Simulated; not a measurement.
**H3InO2: harmonic frequencies at the relaxed geometry, by script**

At which frequencies does H3InO2 vibrate? A script is to give harmonic frequencies at the relaxed geometry; the system is H3InO2. SMILES: [OH][InH][OH].

All numbers are computed with an electronic-structure code, driven from Python. Level of theory: B3LYP/def2-SVP.

### 1 The structure

Bond lengths: O1–In2 2.339 Å, In2–O3 1.635 Å, O1–H4 1.031 Å, In2–H5 1.937 Å, O3–H6 0.984 Å. Angles: O1–In2–O3 104.6°, O1–In2–H5 109.9°, O3–In2–H5 113.8°, In2–O1–H4 70.2°, In2–O3–H6 98.1°.

No structure file is read: the coordinates are typed or built in the script.

### 2 The code

run_freq.py reads:

```python
"""Vibrations of H3InO2."""

import warnings

import dft as az
import numpy as np

params = {
    "basis": "def2-SVP",
    "xc": "b3lyp",
}


def main() -> None:
    warnings.simplefilter("ignore", az.DeckWarning)

    geometry_ang = [
        ("O", [-1.0552, -1.6232, 0.2161]),
        ("In", [0.4953, -0.1372, -0.7097]),
        ("O", [1.5251, 0.1986, 0.5147]),
        ("H", [-1.4157, -0.6589, 0.2766]),
        ("H", [-0.4205, 1.4193, -1.4097]),
        ("H", [0.9131, 0.7374, 1.0658]),
    ]
    geometry = az.Crystal.molecule()
    for symbol, xyz in geometry_ang:
        geometry = geometry.atom(symbol, xyz)

    model = (
        geometry.calculation()
        .basis(gaussian=params["basis"])
        .functional(params["xc"])
        .accuracy("high")
    )
    symbols = [site.symbol for site in geometry.cartesian_sites]
    start = np.array([site.position_ang for site in geometry.cartesian_sites], dtype=float)
    data = model.relax(force_tolerance=0.003).run().report
    end = np.array(data["positions_ang"])

    print("final positions (A) and the move of each atom")
    for symbol, xyz, old in zip(symbols, end, start):
        print(f"{symbol:2s} {xyz[0]:10.5f} {xyz[1]:10.5f} {xyz[2]:10.5f}   {np.linalg.norm(xyz - old):7.4f}")

    # same settings at the minimum
    minimum = az.Crystal.molecule()
    for symbol, xyz in zip(symbols, end):
        minimum = minimum.atom(symbol, xyz.tolist())
    vibrating = (
        minimum.calculation()
        .basis(gaussian=params["basis"])
        .functional(params["xc"])
        .accuracy("high")
        .phonons(temperatures=(100, 500, 100))
    )
    vib = vibrating.run().report["vibrations"]
    sums = vib["harmonic_sums"]
    modes = [m["omega_inv_cm"] for m in sums["modes_at_gamma"] if m["rigid_motion"] == "no"]
    for number, w in enumerate(modes, start=1):
        print(f"mode {number:2d} {w:9.1f} 1/cm {w / 8065.544 * 1000:8.2f} meV")
    print("imaginary modes:", sum(w < 0 for w in modes), " zero-point energy:", round(sums["zero_point_energy_ev"], 4), "eV")
    print("T (K)   F_vib (eV)   S_vib (meV/K)   C_vib (meV/K)")
    for row in zip(sums["temperatures_k"], sums["vibrational_free_energy_ev"], vib["entropy_ev_per_k"], vib["heat_capacity_ev_per_k"]):
        print(f"{row[0]:6.1f} {row[1]:11.4f} {1000 * row[2]:13.4f} {1000 * row[3]:15.4f}")


if __name__ == "__main__":
    main()
```

### 3 The input behind the calls

The package turns the script's settings into the engine's input (first run):

```yaml
crystal:
  periodic: [false, false, false]
  atoms:
    - { symbol: O, position_ang: [-1.0552, -1.6232, 0.2161] }
    - { symbol: In, position_ang: [0.4953, -0.1372, -0.7097] }
    - { symbol: O, position_ang: [1.5251, 0.1986, 0.5147] }
    - { symbol: H, position_ang: [-1.4157, -0.6589, 0.2766] }
    - { symbol: H, position_ang: [-0.4205, 1.4193, -1.4097] }
    - { symbol: H, position_ang: [0.9131, 0.7374, 1.0658] }
accuracy: high
basis:
  gaussian:
    orbitals: def2-SVP
hamiltonian:
  xc: b3lyp
relax:
  f_tol: 0.003
```

### 4 Launch

On the command line:

```
python run_freq.py
```

Standard output:

```text
final positions (A) and the move of each atom
O    -1.05871   -1.09460    0.45091    0.5784
In    0.00580    0.32695   -0.49432    0.7081
O     1.63442    0.73722    0.59591    0.5556
H    -1.86457   -1.34312   -0.02271    0.8713
H    -0.33609    1.11190   -1.97535    0.6493
H     1.66125    0.19765    1.39935    0.9810
mode  1     140.3 1/cm    17.40 meV
mode  2     291.0 1/cm    36.08 meV
mode  3     323.0 1/cm    40.05 meV
mode  4     416.9 1/cm    51.69 meV
mode  5     419.5 1/cm    52.01 meV
mode  6     591.8 1/cm    73.38 meV
mode  7     606.0 1/cm    75.13 meV
mode  8     782.0 1/cm    96.96 meV
mode  9     823.6 1/cm   102.11 meV
mode 10    1830.7 1/cm   226.97 meV
mode 11    3817.1 1/cm   473.27 meV
mode 12    3826.1 1/cm   474.38 meV
imaginary modes: 0  zero-point energy: 0.8597 eV
T (K)   F_vib (eV)   S_vib (meV/K)   C_vib (meV/K)
 100.0      0.8582        0.0538          0.1217
 200.0      0.8455        0.2080          0.3433
 300.0      0.8161        0.3793          0.5000
 400.0      0.7701        0.5376          0.5971
 500.0      0.7092        0.6780          0.6602
```

Wall time 4 min (1 thread of Intel Xeon 6975P-C (Granite Rapids), shared host); peak memory 0.3 GiB.

### 5 What changed from run to run

The engine's inputs for the other runs:

Run 2, against run 1:

```diff
@@ -4,6 +4,6 @@
-    - { symbol: O, position_ang: [-1.0552, -1.6232, 0.2161] }
-    - { symbol: In, position_ang: [0.4953, -0.1372, -0.7097] }
-    - { symbol: O, position_ang: [1.5251, 0.1986, 0.5147] }
-    - { symbol: H, position_ang: [-1.4157, -0.6589, 0.2766] }
-    - { symbol: H, position_ang: [-0.4205, 1.4193, -1.4097] }
-    - { symbol: H, position_ang: [0.9131, 0.7374, 1.0658] }
+    - { symbol: O, position_ang: [-1.0587130159280633, -1.0945992448970792, 0.4509148706993074] }
+    - { symbol: In, position_ang: [0.005804819517569845, 0.32694583898525775, -0.4943200863686409] }
+    - { symbol: O, position_ang: [1.6344232420775109, 0.7372171904030974, 0.5959100823098731] }
+    - { symbol: H, position_ang: [-1.8645687195284493, -1.343116163416716, -0.022706780488524696] }
+    - { symbol: H, position_ang: [-0.3360914933673011, 1.1119048411285806, -1.9753455619219038] }
+    - { symbol: H, position_ang: [1.6612451672287332, 0.19764753779685865, 1.3993474757698887] }
@@ -16,2 +16,5 @@
-relax:
-  f_tol: 0.003
+phonons:
+  temperatures:
+    t_min: 100.0
+    t_max: 500.0
+    t_step: 100.0
```

Lines on the test bed's own set-up are left out of the output.

A comment line of the script is reworded here; the code is as run.

### 6 What each run gave

The 2 runs, in the order started:

```csv
run,kind of run,energy from run 1 (eV),SCF cycles in all,CPU time (s)
1,relaxation,0.0000,175,96
2,phonons,0.0000,305,140
```

### 7 Path of the relaxation of run 1

Step by step:

```
step  energy from step 1 (eV)  largest force component (eV/Å)
   1                   0.0000                         13.8606
   2                  -3.3301                          3.1141
   3                  -4.1258                          1.8035
   4                  -4.4705                          1.2277
   5                  -4.6886                          0.4903
   6                  -4.8404                          0.3447
   7                  -4.9479                          0.2804
   8                  -4.9772                          0.0543
   9                  -4.9764                          0.0754
  10                  -4.9790                          0.0258
  11                  -4.9791                          0.0047
  12                  -4.9791                          0.0012
```

Step 1 is the start. Step 9 was tried and not accepted.

Before: Bond lengths: O1–In2 2.339 Å, In2–O3 1.635 Å, O1–H4 1.031 Å, In2–H5 1.937 Å, O3–H6 0.984 Å. Angles: O1–In2–O3 104.6°, O1–In2–H5 109.9°, O3–In2–H5 113.8°, In2–O1–H4 70.2°, In2–O3–H6 98.1°.

After: Bond lengths: O1–In2 2.012 Å, In2–O3 2.002 Å, O1–H4 0.967 Å, In2–H5 1.711 Å, O3–H6 0.968 Å. Angles: O1–In2–O3 108.6°, O1–In2–H5 128.7°, O3–In2–H5 122.7°, In2–O1–H4 113.1°, In2–O3–H6 111.1°.

### 8 Vibrations

Frequencies (cm⁻¹; negative: imaginary): 140, 291, 323, 417, 419, 592, 606, 782, 824, 1831, 3817, 3826.

### 9 Summary of results

| quantity | value |
| --- | --- |
| runs compared | 2 |
| moves of the relaxation of run 1 | 10 |
| energy gained in run 1 | 4.979 eV |
| last largest force component of run 1 | 0.0012 eV/Å |
| highest frequency | 3826 cm⁻¹ |
| imaginary modes | 0 |
| zero-point energy | 0.860 eV |

What this shows: Run 1: The relaxation took 10 moves; the largest shift is 0.981 Å, of atom 6 (H). So large a move can change the bonding: the results belong to the relaxed structure. All frequencies are real, so the geometry is a minimum. The values are harmonic; measured fundamentals also hold anharmonic shifts, mostly downward for stretches. Reading the output:
- The frequencies are harmonic and unscaled, in a modest basis. The result belongs to the one conformer reached from this start, and soft torsions count as harmonic oscillators.
- def2 sets replace the cores of elements past krypton by effective core potentials.
- b3lyp holds the VWN-RPA fit, as in Gaussian; the form of ORCA and Turbomole is b3lyp5.
